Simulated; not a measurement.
This script makes the interaction energy of a dimer with the counterpoise correction of C2H3B, SMILES B1C=C1 with the DFT code, driven from Python.

`dimer_c2h3b.py`
```python
"""Interaction energy of two C2H3B molecules, with the counterpoise correction."""

from dataclasses import dataclass

import dft as az


@dataclass(frozen=True)
class Options:
    basis: str = "cc-pVDZ"
    xc: str = "hf"


settings = Options()

FIRST = [
    ("B", (-0.8032, 0.0079, -0.1977)),
    ("C", (0.5875, -0.0913, -0.5658)),
    ("C", (0.2186, 0.0487, 0.7823)),
    ("H", (-1.92, 0.1295, -0.5049)),
    ("H", (1.3542, -0.2163, -1.3455)),
    ("H", (0.563, 0.1217, 1.8317)),
]
SECOND = [
    ("B", (-2.0767, -3.5471, -0.2952)),
    ("C", (-3.4161, -3.1001, -0.0028)),
    ("C", (-2.3091, -2.4271, 0.5401)),
    ("H", (-1.3572, -4.3423, -0.7495)),
    ("H", (-4.5025, -3.2086, -0.1424)),
    ("H", (-1.9555, -1.591, 1.1733)),
]

def energy(atoms, ghosts=()):
    molecule = az.Crystal.molecule()
    for symbol, xyz in atoms:
        molecule = molecule.atom(symbol, xyz)
    calc = (
        molecule.calculation()
        .basis(gaussian=settings.basis)
        .functional(settings.xc)
    )
    deck = calc.input()
    if ghosts:
        deck = deck.set(az.key.basis.gaussian.ghost_atoms, [{"symbol": s, "position_ang": list(xyz)} for s, xyz in ghosts])
    return az.Session.from_dict(deck).plan().execute().report["free_energy_ev"]


def main() -> None:
    # ghost atoms carry the functions of the partner
    both = energy(FIRST + SECOND)
    alone = energy(FIRST) + energy(SECOND)
    ghosted = energy(FIRST, SECOND) + energy(SECOND, FIRST)
    print(f"dimer {both:.6f} eV")
    print(f"interaction, uncorrected   {(both - alone):8.3f} eV")
    print(f"interaction, counterpoise  {(both - ghosted):8.3f} eV")
    print(f"basis-set superposition    {(alone - ghosted):8.3f} eV")


if __name__ == "__main__":
    main()
```

How large is the interaction at this pose, and how much of it is basis-set superposition?

Uncorrected it is 0.186 eV, with the counterpoise correction 0.196 eV; the difference, 0.010 eV, is the superposition error. In this basis both values are repulsive.

The run itself:

```console
$ python dimer_c2h3b.py
dimer -5556.235966 eV
interaction, uncorrected      0.186 eV
interaction, counterpoise     0.196 eV
basis-set superposition       0.010 eV
```

Notes:
- Total energies depend on the basis set; only differences at equal settings carry meaning.
- The dimer is a generated trial pose of unrelaxed monomers, not a minimum, so the figure is no binding energy, and the basis set is small.
- Hartree-Fock leaves correlation out, so bond, atomisation and ionisation energies come out well too low.
- This level lacks the dispersion part of the attraction (electrostatics and induction are there), which can decide the sign where the interaction is weak.
- It ran for 3.4 s on 1 thread of Arm Neoverse V1, with other jobs on the host, peak memory 0.24 GiB.
